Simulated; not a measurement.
A first try at harmonic frequencies at the relaxed geometry of CH₆AsB, SMILES CB[AsH2], using the program, Python API.

`run_freq.py`:
```python
import itertools

import dft
from ase import Atoms
from ase.data import atomic_numbers, covalent_radii
import numpy as np


def main() -> None:
    atoms = Atoms(['C', 'B', 'As', 'H', 'H', 'H', 'H', 'H', 'H'], positions=[
        [-1.2724, 0.3369, 0.3274],
        [0.0069, -0.5653, 0.0695],
        [1.8795, 0.2259, 0.2426],
        [-1.8931, 0.3668, -0.5915],
        [-0.962, 1.3681, 0.5943],
        [-1.866, -0.0948, 1.1592],
        [-0.125, -1.6999, -0.2315],
        [2.524, -0.9916, -0.4973],
        [1.7081, 1.0538, -1.0728],
    ])
    molecule = dft.Crystal.molecule_from_ase(atoms)

    setup = (
        molecule.calculation()
        .basis(gaussian='def2-SVP')
        .functional('r2SCAN')
        .stress()
    )
    symbols = [site.symbol for site in molecule.cartesian_sites]
    start = np.array([site.position_ang for site in molecule.cartesian_sites], dtype=float)
    report = setup.relax(force_tolerance=0.003, max_steps=30).run(threads=1, pin='off').report
    end = np.array(report['positions_ang'])

    radius = [covalent_radii[atomic_numbers[s]] for s in symbols]
    span = lambda where, i, j: np.linalg.norm(where[i] - where[j])
    bonded = [(i, j) for i, j in itertools.combinations(range(len(symbols)), 2) if min(span(start, i, j), span(end, i, j)) < 1.2 * (radius[i] + radius[j])]
    print('pair        before    after (A)')
    for i, j in bonded:
        print(f'{symbols[i]}{i}-{symbols[j]}{j}'.ljust(10), f'{span(start, i, j):8.4f} {span(end, i, j):8.4f}')

    minimum = dft.Crystal.molecule()
    for symbol, place in zip(symbols, end):
        minimum = minimum.atom(symbol, place.tolist())
    vibrating = (
        minimum.calculation()
        .basis(gaussian='def2-SVP')
        .functional('r2SCAN')
        .stress()
        .phonons(temperatures=(298.15, 498.15, 100))
    )
    vib = vibrating.run(threads=1, pin='off').report['vibrations']
    sums = vib['harmonic_sums']
    modes = [m['omega_inv_cm'] for m in sums['modes_at_gamma'] if m['rigid_motion'] == 'no']
    print('frequencies (1/cm):', ' '.join(f'{w:.0f}' for w in modes))
    print('imaginary modes:', sum(w < 0 for w in modes), ' zero-point energy:', round(sums['zero_point_energy_ev'], 4), 'eV')
    print('T (K)   F_vib (eV)   S_vib (meV/K)   C_vib (meV/K)')
    for row in zip(sums['temperatures_k'], sums['vibrational_free_energy_ev'], vib['entropy_ev_per_k'], vib['heat_capacity_ev_per_k']):
        print(f'{row[0]:6.1f} {row[1]:11.4f} {1000 * row[2]:13.4f} {1000 * row[3]:15.4f}')


if __name__ == '__main__':
    main()
```

```console
$ python run_freq.py
Traceback (most recent call last):
  File "run_freq.py", line 62, in <module>
    main()
    ~~~~^^
  File "run_freq.py", line 31, in main
    report = setup.relax(force_tolerance=0.003, max_steps=30).run(threads=1, pin='off').report
             ~~~~~~~~~~~~~~~~~~~~~~~~~~~~~~~~~~~~~~~~~~~~~~~~~~~~^^^^^^^^^^^^^^^^^^^^^^
  ...
dft.RefusalError: invalid value for `basis.gaussian`: such a run doesn't read output.stress; remove what it names
$ echo $?
1
```
(Library frames cut from the traceback.)

Find the fault and give the corrected script.

The fault: a molecule has no stress. The correction:

```diff
--- before
+++ after
@@ -26,3 +26,2 @@
         .functional('r2SCAN')
-        .stress()
     )
@@ -30,3 +29,3 @@
     start = np.array([site.position_ang for site in molecule.cartesian_sites], dtype=float)
-    report = setup.relax(force_tolerance=0.003, max_steps=30).run(threads=1, pin='off').report
+    report = setup.relax(force_tolerance=0.003, max_steps=100).run(threads=1, pin='off').report
     end = np.array(report['positions_ang'])
@@ -47,3 +46,2 @@
         .functional('r2SCAN')
-        .stress()
         .phonons(temperatures=(298.15, 498.15, 100))
```

The mended script runs so:

Running `python run_freq.py` prints:
```text
pair        before    after (A)
C0-B1        1.5865   1.5593
C0-H3        1.1093   1.1081
C0-H4        1.1095   1.0999
C0-H5        1.1093   1.1045
B1-As2       2.0402   2.0059
B1-H6        1.1812   1.2117
As2-H7       1.5637   1.5153
As2-H8       1.5637   1.5174
frequencies (1/cm): 88 202 248 431 550 627 677 826 865 1002 1033 1125 1293 1416 1434 2229 2252 2589 3010 3087 3138
imaginary modes: 0  zero-point energy: 1.7433 eV
T (K)   F_vib (eV)   S_vib (meV/K)   C_vib (meV/K)
 298.1      1.6857        0.4482          0.5396
 398.1      1.6318        0.6287          0.7127
 498.1      1.5601        0.8045          0.8567
```

The frequencies are harmonic and unscaled, in a modest basis. Hardware and time: 2.4 min on 1 thread of AMD EPYC 9B14 (Zen 4), with other jobs on the host, peak memory 0.22 GiB.
